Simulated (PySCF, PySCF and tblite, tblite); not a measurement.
# C₃H₆Se: a scan of ring puckering, part 2 of 4

PySCF and tblite. Atoms count from 0.

## Step 11: Shieldings, coordinate held at -28.9: PBE/pcSseg-1

The job: settings as JSON, then the geometry in Å.

```
{"job": {"kind": "nmr", "xc": "PBE", "basis": "pcSseg-1", "every": 1, "pop": false}, "charge": 0, "multiplicity": 1}
C     -0.096517    -0.701519     0.281425
C      1.142807     0.140051     0.023742
Se     0.142743     1.769628     0.575832
C     -1.065683     0.393263    -0.199712
H     -0.228417    -0.889044     1.344768
H     -0.148741    -1.646859    -0.264105
H      1.392378     0.221137    -1.032358
H      2.029414    -0.079172     0.616594
H     -1.080398     0.499630    -1.281867
H     -2.074117     0.380343     0.208470
```

The program printed:

```text
coarse grid: 37704 points
cycle   1  E = -2518.6059905496  dE = -7.310e-01  |g| = 8.938e-01  |ddm| = 2.985e+00
cycle   2  E = -2518.4810991760  dE =  1.249e-01  |g| = 9.852e-01  |ddm| = 1.044e+00
cycle   3  E = -2518.6110181229  dE = -1.299e-01  |g| = 4.343e-01  |ddm| = 1.152e+00
cycle   4  E = -2518.6645307894  dE = -5.351e-02  |g| = 7.320e-02  |ddm| = 5.467e-01
cycle   5  E = -2518.6658562931  dE = -1.326e-03  |g| = 2.921e-02  |ddm| = 9.334e-02
cycle   6  E = -2518.6660501253  dE = -1.938e-04  |g| = 4.182e-03  |ddm| = 2.540e-02
cycle   7  E = -2518.6660545514  dE = -4.426e-06  |g| = 9.003e-04  |ddm| = 5.469e-03
final grid: 78936 points
cycle   8  E = -2518.6660594776  dE =  3.810e-07  |g| = 1.485e-03  |ddm| = 2.863e-03
cycle   9  E = -2518.6660575585  dE =  1.919e-06  |g| = 3.020e-03  |ddm| = 4.616e-03
cycle  10  E = -2518.6660600882  dE = -2.530e-06  |g| = 2.603e-04  |ddm| = 3.079e-03
cycle  11  E = -2518.6660601030  dE = -1.482e-08  |g| = 6.978e-05  |ddm| = 2.798e-04
cycle  12  E = -2518.6660601043  dE = -1.246e-09  |g| = 1.584e-05  |ddm| = 7.189e-05
cycle  13  E = -2518.6660601043  dE = -6.457e-11  |g| = 3.150e-06  |ddm| = 2.189e-05
converged SCF energy = -2518.6660601043

GIAO shielding tensors (ppm)
atom      isotropic    diamagn.    paramagn.     s11        s22        s33       span
  0 C      143.325     245.599    -102.274    112.032    148.265    169.676     57.644
  1 C      143.556     247.372    -103.817    117.903    147.180    165.584     47.681
  2 Se    1200.293    2999.016   -1798.724    172.239   1485.057   1943.581   1771.342
  3 C      143.715     247.486    -103.770    118.860    147.482    164.803     45.943
  4 H       28.274      29.617      -1.343     26.007     26.337     32.478      6.471
  5 H       29.456      29.270       0.186     24.715     24.795     38.859     14.144
  6 H       27.928      29.662      -1.734     24.323     26.346     33.114      8.791
  7 H       28.957      29.022      -0.065     24.429     25.889     36.554     12.125
  8 H       28.003      29.708      -1.705     24.373     26.420     33.215      8.843
  9 H       28.982      29.096      -0.114     24.426     25.998     36.521     12.095
```

Run time: 12 s. Hardware: 1 thread of Arm Neoverse V1, shared host; peak memory 0.56 GiB.

This run: HOMO -4.88 eV, LUMO -1.37 eV; dipole 1.64 D.

## Step 12: Shieldings, coordinate held at -15.9: PBE/pcSseg-1

The job: settings as JSON, then the geometry in Å.

```
{"job": {"kind": "nmr", "xc": "PBE", "basis": "pcSseg-1", "every": 1, "pop": false}, "charge": 0, "multiplicity": 1}
C     -0.091307    -0.689605     0.191670
C      1.182301     0.145054     0.071676
Se     0.183384     1.851057     0.264944
C     -1.105005     0.399078    -0.157722
H     -0.232088    -1.025159     1.218642
H     -0.121807    -1.561406    -0.463086
H      1.637113     0.105013    -0.916800
H      1.936192    -0.013272     0.839260
H     -1.356536     0.436413    -1.216510
H     -2.009854     0.426291     0.444987
```

The program printed:

```text
coarse grid: 37704 points
cycle   1  E = -2518.6090818641  dE = -7.440e-01  |g| = 8.947e-01  |ddm| = 3.006e+00
cycle   2  E = -2518.4857396155  dE =  1.233e-01  |g| = 9.827e-01  |ddm| = 1.046e+00
cycle   3  E = -2518.6172588850  dE = -1.315e-01  |g| = 4.254e-01  |ddm| = 1.145e+00
cycle   4  E = -2518.6685823198  dE = -5.132e-02  |g| = 6.963e-02  |ddm| = 5.311e-01
cycle   5  E = -2518.6697755943  dE = -1.193e-03  |g| = 2.726e-02  |ddm| = 8.700e-02
cycle   6  E = -2518.6699443182  dE = -1.687e-04  |g| = 4.050e-03  |ddm| = 2.218e-02
cycle   7  E = -2518.6699484462  dE = -4.128e-06  |g| = 5.985e-04  |ddm| = 4.944e-03
final grid: 78936 points
cycle   8  E = -2518.6699459269  dE =  3.814e-09  |g| = 6.600e-04  |ddm| = 2.013e-03
cycle   9  E = -2518.6699455882  dE =  3.387e-07  |g| = 1.256e-03  |ddm| = 2.172e-03
cycle  10  E = -2518.6699460482  dE = -4.600e-07  |g| = 2.322e-04  |ddm| = 1.485e-03
cycle  11  E = -2518.6699460584  dE = -1.025e-08  |g| = 4.203e-05  |ddm| = 2.109e-04
cycle  12  E = -2518.6699460588  dE = -4.093e-10  |g| = 6.983e-06  |ddm| = 3.627e-05
converged SCF energy = -2518.6699460588

GIAO shielding tensors (ppm)
atom      isotropic    diamagn.    paramagn.     s11        s22        s33       span
  0 C      150.066     245.878     -95.812    117.563    165.891    166.744     49.181
  1 C      152.707     246.597     -93.891    132.530    146.772    178.818     46.288
  2 Se    1369.864    2998.109   -1628.246    578.781   1235.838   2294.972   1716.190
  3 C      152.664     246.578     -93.914    132.535    146.670    178.786     46.251
  4 H       28.137      29.560      -1.423     25.022     26.816     32.572      7.550
  5 H       29.314      29.324      -0.010     25.072     25.619     37.251     12.179
  6 H       27.691      29.246      -1.555     23.701     26.216     33.156      9.455
  7 H       28.838      28.944      -0.106     24.710     26.145     35.659     10.949
  8 H       27.697      29.242      -1.544     23.719     26.217     33.156      9.437
  9 H       28.828      28.948      -0.120     24.692     26.144     35.648     10.956
```

Wall time 11 s (1 thread of Arm Neoverse V1, shared host); peak memory 0.56 GiB.

In short: HOMO -4.83 eV, LUMO -1.35 eV; dipole 1.72 D.

## Step 13: Shieldings, coordinate held at -0: PBE/pcSseg-1

The job: settings as JSON, then the geometry in Å.

```
{"job": {"kind": "nmr", "xc": "PBE", "basis": "pcSseg-1", "every": 1, "pop": false}, "charge": 0, "multiplicity": 1}
C     -0.081817    -0.689094     0.095350
C      1.196537     0.153808     0.122365
Se     0.229237     1.867433    -0.145377
C     -1.123226     0.413938    -0.115035
H     -0.238069    -1.230508     1.028017
H     -0.079663    -1.413857    -0.718350
H      1.889243    -0.042390    -0.693662
H      1.730308     0.142997     1.070712
H     -1.664447     0.356409    -1.057366
H     -1.824776     0.541874     0.707027
```

The program printed:

```text
coarse grid: 37704 points
cycle   1  E = -2518.6079680733  dE = -7.539e-01  |g| = 8.939e-01  |ddm| = 3.047e+00
cycle   2  E = -2518.4866312686  dE =  1.213e-01  |g| = 9.779e-01  |ddm| = 1.046e+00
cycle   3  E = -2518.6166185505  dE = -1.300e-01  |g| = 4.234e-01  |ddm| = 1.120e+00
cycle   4  E = -2518.6673708281  dE = -5.075e-02  |g| = 6.904e-02  |ddm| = 5.019e-01
cycle   5  E = -2518.6685281958  dE = -1.157e-03  |g| = 2.690e-02  |ddm| = 8.269e-02
cycle   6  E = -2518.6686929491  dE = -1.648e-04  |g| = 4.009e-03  |ddm| = 2.113e-02
cycle   7  E = -2518.6686969643  dE = -4.015e-06  |g| = 5.827e-04  |ddm| = 4.627e-03
final grid: 78936 points
cycle   8  E = -2518.6687124331  dE = -4.898e-08  |g| = 5.558e-04  |ddm| = 1.961e-03
cycle   9  E = -2518.6687122113  dE =  2.218e-07  |g| = 1.014e-03  |ddm| = 1.540e-03
cycle  10  E = -2518.6687125065  dE = -2.952e-07  |g| = 2.249e-04  |ddm| = 1.120e-03
cycle  11  E = -2518.6687125151  dE = -8.509e-09  |g| = 2.462e-05  |ddm| = 1.894e-04
cycle  12  E = -2518.6687125152  dE = -1.091e-10  |g| = 8.257e-06  |ddm| = 2.432e-05
converged SCF energy = -2518.6687125152

GIAO shielding tensors (ppm)
atom      isotropic    diamagn.    paramagn.     s11        s22        s33       span
  0 C      154.149     246.679     -92.530    120.707    166.279    175.460     54.753
  1 C      157.222     246.008     -88.786    141.727    144.878    185.060     43.333
  2 Se    1449.181    2997.542   -1548.361    773.361   1126.410   2447.772   1674.412
  3 C      157.271     245.991     -88.721    141.789    144.959    185.064     43.275
  4 H       28.651      29.529      -0.879     24.912     26.531     34.508      9.596
  5 H       28.649      29.571      -0.921     24.912     26.530     34.507      9.595
  6 H       28.185      28.911      -0.726     24.351     26.084     34.121      9.770
  7 H       28.187      28.884      -0.697     24.353     26.085     34.124      9.771
  8 H       28.186      28.915      -0.730     24.346     26.087     34.124      9.778
  9 H       28.187      28.889      -0.702     24.349     26.087     34.127      9.778
```

Wall time 11 s (1 thread of Arm Neoverse V1, shared host); peak memory 0.56 GiB.

In short: HOMO -4.79 eV, LUMO -1.35 eV; dipole 1.78 D.

## Step 14: Shieldings, coordinate held at 15.9: PBE/pcSseg-1

The job: settings as JSON, then the geometry in Å.

```
{"job": {"kind": "nmr", "xc": "PBE", "basis": "pcSseg-1", "every": 1, "pop": false}, "charge": 0, "multiplicity": 1}
C     -0.074370    -0.707970    -0.000337
C      1.174401     0.156034     0.167954
Se     0.259256     1.768119    -0.544840
C     -1.111883     0.412258    -0.066992
H     -0.238551    -1.422771     0.807309
H     -0.037679    -1.253849    -0.942984
H      2.048028    -0.143133    -0.406676
H      1.447167     0.326138     1.208492
H     -1.896764     0.300093    -0.811569
H     -1.543384     0.661968     0.901343
```

The program printed:

```text
coarse grid: 37704 points
cycle   1  E = -2518.6091909817  dE = -7.450e-01  |g| = 8.945e-01  |ddm| = 3.005e+00
cycle   2  E = -2518.4860702208  dE =  1.231e-01  |g| = 9.821e-01  |ddm| = 1.045e+00
cycle   3  E = -2518.6173188672  dE = -1.312e-01  |g| = 4.254e-01  |ddm| = 1.144e+00
cycle   4  E = -2518.6686230664  dE = -5.130e-02  |g| = 6.961e-02  |ddm| = 5.310e-01
cycle   5  E = -2518.6698156717  dE = -1.193e-03  |g| = 2.726e-02  |ddm| = 8.699e-02
cycle   6  E = -2518.6699844350  dE = -1.688e-04  |g| = 4.048e-03  |ddm| = 2.218e-02
cycle   7  E = -2518.6699885608  dE = -4.126e-06  |g| = 6.028e-04  |ddm| = 4.947e-03
final grid: 78936 points
cycle   8  E = -2518.6699523867  dE = -1.495e-09  |g| = 6.809e-04  |ddm| = 2.203e-03
cycle   9  E = -2518.6699520277  dE =  3.590e-07  |g| = 1.297e-03  |ddm| = 2.207e-03
cycle  10  E = -2518.6699525151  dE = -4.874e-07  |g| = 2.324e-04  |ddm| = 1.505e-03
cycle  11  E = -2518.6699525254  dE = -1.025e-08  |g| = 4.466e-05  |ddm| = 2.147e-04
cycle  12  E = -2518.6699525259  dE = -4.693e-10  |g| = 8.068e-06  |ddm| = 3.942e-05
converged SCF energy = -2518.6699525259

GIAO shielding tensors (ppm)
atom      isotropic    diamagn.    paramagn.     s11        s22        s33       span
  0 C      149.992     245.874     -95.881    117.522    165.838    166.617     49.095
  1 C      152.710     246.627     -93.917    132.637    146.725    178.768     46.132
  2 Se    1370.418    2998.124   -1627.706    578.690   1236.849   2295.714   1717.023
  3 C      152.641     246.612     -93.970    132.543    146.637    178.744     46.202
  4 H       29.297      29.301      -0.003     25.068     25.609     37.215     12.147
  5 H       28.134      29.576      -1.442     25.012     26.813     32.578      7.566
  6 H       28.826      28.958      -0.132     24.696     26.136     35.646     10.950
  7 H       27.688      29.219      -1.531     23.715     26.205     33.145      9.430
  8 H       28.826      28.959      -0.134     24.693     26.143     35.641     10.948
  9 H       27.684      29.222      -1.538     23.711     26.203     33.139      9.428
```

Wall time 11 s (1 thread of Arm Neoverse V1, shared host); peak memory 0.56 GiB.

In short: HOMO -4.83 eV, LUMO -1.35 eV; dipole 1.72 D.

## Step 15: Shieldings, coordinate held at 28.9: PBE/pcSseg-1

The job: settings as JSON, then the geometry in Å.

```
{"job": {"kind": "nmr", "xc": "PBE", "basis": "pcSseg-1", "every": 1, "pop": false}, "charge": 0, "multiplicity": 1}
C     -0.063370    -0.741147    -0.085579
C      1.128269     0.157257     0.203330
Se     0.271348     1.618250    -0.841497
C     -1.080180     0.412556    -0.019283
H     -0.228336    -1.552764     0.627241
H     -0.011686    -1.148405    -1.092982
H      2.100048    -0.165049    -0.167206
H      1.191631     0.460524     1.246493
H     -2.002299     0.297091    -0.585086
H     -1.280768     0.742008     0.997499
```

The program printed:

```text
coarse grid: 37704 points
cycle   1  E = -2518.6060107432  dE = -7.311e-01  |g| = 8.938e-01  |ddm| = 2.985e+00
cycle   2  E = -2518.4811454704  dE =  1.249e-01  |g| = 9.852e-01  |ddm| = 1.044e+00
cycle   3  E = -2518.6110404524  dE = -1.299e-01  |g| = 4.343e-01  |ddm| = 1.152e+00
cycle   4  E = -2518.6645465850  dE = -5.351e-02  |g| = 7.320e-02  |ddm| = 5.466e-01
cycle   5  E = -2518.6658724627  dE = -1.326e-03  |g| = 2.922e-02  |ddm| = 9.335e-02
cycle   6  E = -2518.6660663283  dE = -1.939e-04  |g| = 4.182e-03  |ddm| = 2.540e-02
cycle   7  E = -2518.6660707518  dE = -4.423e-06  |g| = 9.068e-04  |ddm| = 5.470e-03
final grid: 78936 points
cycle   8  E = -2518.6660583076  dE =  3.860e-07  |g| = 1.500e-03  |ddm| = 2.927e-03
cycle   9  E = -2518.6660563229  dE =  1.985e-06  |g| = 3.065e-03  |ddm| = 4.689e-03
cycle  10  E = -2518.6660589326  dE = -2.610e-06  |g| = 2.617e-04  |ddm| = 3.128e-03
cycle  11  E = -2518.6660589474  dE = -1.485e-08  |g| = 7.115e-05  |ddm| = 2.822e-04
cycle  12  E = -2518.6660589487  dE = -1.311e-09  |g| = 1.572e-05  |ddm| = 7.380e-05
cycle  13  E = -2518.6660589488  dE = -6.958e-11  |g| = 3.272e-06  |ddm| = 2.211e-05
converged SCF energy = -2518.6660589488

GIAO shielding tensors (ppm)
atom      isotropic    diamagn.    paramagn.     s11        s22        s33       span
  0 C      143.314     245.554    -102.240    112.021    148.252    169.669     57.648
  1 C      143.558     247.465    -103.907    117.912    147.188    165.575     47.663
  2 Se    1199.997    2999.010   -1799.012    171.822   1484.621   1943.549   1771.727
  3 C      143.717     247.575    -103.858    118.855    147.484    164.811     45.956
  4 H       29.455      29.239       0.216     24.714     24.793     38.858     14.144
  5 H       28.272      29.618      -1.346     26.006     26.334     32.476      6.470
  6 H       28.958      29.050      -0.093     24.429     25.891     36.554     12.125
  7 H       27.929      29.667      -1.738     24.328     26.347     33.114      8.786
  8 H       28.982      29.123      -0.141     24.427     25.999     36.520     12.093
  9 H       28.001      29.714      -1.713     24.370     26.419     33.215      8.845
```

It took 12 s on 1 thread of Arm Neoverse V1, shared host; peak memory 0.56 GiB.

Key values: HOMO -4.88 eV, LUMO -1.37 eV; dipole 1.64 D.

## Step 16: Couplings, coordinate held at -34.3: B3LYP/pcseg-1+pcJ-1

The job: settings as JSON, then the geometry in Å.

```
{"job": {"kind": "j", "xc": "B3LYP", "basis": {"default": "pcseg-1", "H": "pcJ-1"}, "nuclei": ["H"], "every": 1, "pop": false}, "charge": 0, "multiplicity": 1}
C     -0.092364    -0.713484     0.322575
C      1.120800     0.135213     0.003824
Se     0.129080     1.721035     0.690739
C     -1.043262     0.397862    -0.217329
H     -0.225282    -0.854128     1.390739
H     -0.154086    -1.676478    -0.191182
H      1.297014     0.257318    -1.061473
H      2.049308    -0.090439     0.528429
H     -0.976871     0.523832    -1.293418
H     -2.077813     0.381807     0.121158
```

The program printed:

```text
coarse grid: 37704 points
cycle   1  E = -2519.1805446324  dE = -6.070e-01  |g| = 2.284e-01  |ddm| = 2.874e+00
cycle   2  E = -2519.1791264948  dE =  1.418e-03  |g| = 2.560e-01  |ddm| = 5.549e-01
cycle   3  E = -2519.1956205604  dE = -1.649e-02  |g| = 5.359e-02  |ddm| = 2.714e-01
cycle   4  E = -2519.1963615794  dE = -7.410e-04  |g| = 2.339e-02  |ddm| = 9.984e-02
cycle   5  E = -2519.1965205247  dE = -1.589e-04  |g| = 5.087e-03  |ddm| = 3.369e-02
cycle   6  E = -2519.1965267636  dE = -6.239e-06  |g| = 1.250e-03  |ddm| = 5.858e-03
final grid: 78936 points
cycle   7  E = -2519.1965402128  dE =  1.936e-07  |g| = 1.543e-03  |ddm| = 3.269e-03
cycle   8  E = -2519.1965397899  dE =  4.228e-07  |g| = 2.009e-03  |ddm| = 3.628e-03
cycle   9  E = -2519.1965408175  dE = -1.028e-06  |g| = 1.605e-04  |ddm| = 1.977e-03
cycle  10  E = -2519.1965408249  dE = -7.347e-09  |g| = 1.938e-05  |ddm| = 2.145e-04
cycle  11  E = -2519.1965408249  dE = -8.276e-11  |g| = 3.604e-06  |ddm| = 2.081e-05
converged SCF energy = -2519.1965408249

Indirect spin-spin couplings (Hz)
  i      j    bonds     total        FC       PSO       DSO        SD
  4 H    5 H    2     -8.614    -8.615     2.059    -2.058         -
  4 H    6 H    3     13.102    13.809     1.940    -2.648         -
  4 H    7 H    3      5.543     5.080     0.437     0.026         -
  4 H    8 H    3     11.002    11.676     1.889    -2.563         -
  4 H    9 H    3      4.853     4.368     0.388     0.098         -
  5 H    6 H    3      4.381     4.064     0.506    -0.189         -
  5 H    7 H    3      0.358     0.458     0.999    -1.100         -
  5 H    8 H    3      3.731     3.406     0.485    -0.160         -
  5 H    9 H    3      0.251     0.330     0.957    -1.036         -
  6 H    7 H    2     -6.591    -6.892     2.141    -1.840         -
  6 H    8 H    4      1.140    -0.157    -1.009     2.305         -
  6 H    9 H    4     -0.468     0.173     1.289    -1.931         -
  7 H    8 H    4     -0.695    -0.054     1.291    -1.932         -
  7 H    9 H    4      7.635     8.609     1.433    -2.406         -
  8 H    9 H    2     -5.703    -5.946     2.170    -1.927         -
```

Run time: 7.8 s. Hardware: 1 thread of Arm Neoverse V1, shared host; peak memory 0.65 GiB.

In short: HOMO -5.76 eV, LUMO -0.58 eV; dipole 1.72 D.

## Step 17: Couplings, coordinate held at -8.2: B3LYP/pcseg-1+pcJ-1

The job: settings as JSON, then the geometry in Å.

```
{"job": {"kind": "j", "xc": "B3LYP", "basis": {"default": "pcseg-1", "H": "pcJ-1"}, "nuclei": ["H"], "every": 1, "pop": false}, "charge": 0, "multiplicity": 1}
C     -0.087452    -0.687780     0.143599
C      1.193608     0.148138     0.097198
Se     0.207592     1.872020     0.067968
C     -1.118145     0.407776    -0.136856
H     -0.236407    -1.122751     1.131385
H     -0.102845    -1.494955    -0.588809
H      1.768603     0.030060    -0.819766
H      1.848184     0.052267     0.960761
H     -1.513898     0.397117    -1.151040
H     -1.934583     0.478430     0.578488
```

The program printed:

```text
coarse grid: 37704 points
cycle   1  E = -2519.1909896087  dE = -6.409e-01  |g| = 2.354e-01  |ddm| = 2.905e+00
cycle   2  E = -2519.1893034911  dE =  1.686e-03  |g| = 2.639e-01  |ddm| = 5.479e-01
cycle   3  E = -2519.2068688673  dE = -1.757e-02  |g| = 5.646e-02  |ddm| = 2.753e-01
cycle   4  E = -2519.2077490888  dE = -8.802e-04  |g| = 2.072e-02  |ddm| = 9.832e-02
cycle   5  E = -2519.2078712949  dE = -1.222e-04  |g| = 4.880e-03  |ddm| = 3.039e-02
cycle   6  E = -2519.2078770156  dE = -5.721e-06  |g| = 1.060e-03  |ddm| = 5.114e-03
final grid: 78936 points
cycle   7  E = -2519.2079198582  dE =  5.498e-08  |g| = 1.235e-03  |ddm| = 2.560e-03
cycle   8  E = -2519.2079196916  dE =  1.666e-07  |g| = 1.487e-03  |ddm| = 2.504e-03
cycle   9  E = -2519.2079202354  dE = -5.437e-07  |g| = 6.894e-05  |ddm| = 1.297e-03
cycle  10  E = -2519.2079202367  dE = -1.347e-09  |g| = 1.408e-05  |ddm| = 1.209e-04
cycle  11  E = -2519.2079202368  dE = -8.913e-11  |g| = 4.318e-06  |ddm| = 1.738e-05
converged SCF energy = -2519.2079202368

Indirect spin-spin couplings (Hz)
  i      j    bonds     total        FC       PSO       DSO        SD
  4 H    5 H    2    -13.228   -13.152     2.014    -2.089         -
  4 H    6 H    3      9.339     9.839     1.694    -2.194         -
  4 H    7 H    3     12.586    11.929     0.071     0.586         -
  4 H    8 H    3      9.321     9.820     1.693    -2.192         -
  4 H    9 H    3     12.618    11.960     0.070     0.587         -
  5 H    6 H    3     11.539    10.944     0.133     0.462         -
  5 H    7 H    3      3.163     3.474     1.387    -1.698         -
  5 H    8 H    3     11.539    10.946     0.135     0.458         -
  5 H    9 H    3      3.187     3.501     1.390    -1.703         -
  6 H    7 H    2     -8.997    -9.337     2.163    -1.823         -
  6 H    8 H    4     -0.553    -0.510     0.382    -0.426         -
  6 H    9 H    4     -1.257    -0.268     1.353    -2.342         -
  7 H    8 H    4     -1.248    -0.260     1.353    -2.340         -
  7 H    9 H    4     -0.207     0.403     0.936    -1.546         -
  8 H    9 H    2     -9.060    -9.403     2.161    -1.819         -
```

Wall time 7.7 s (1 thread of Arm Neoverse V1, shared host); peak memory 0.65 GiB.

In short: HOMO -5.71 eV, LUMO -0.55 eV; dipole 1.84 D.

[end of part 2 of 4]
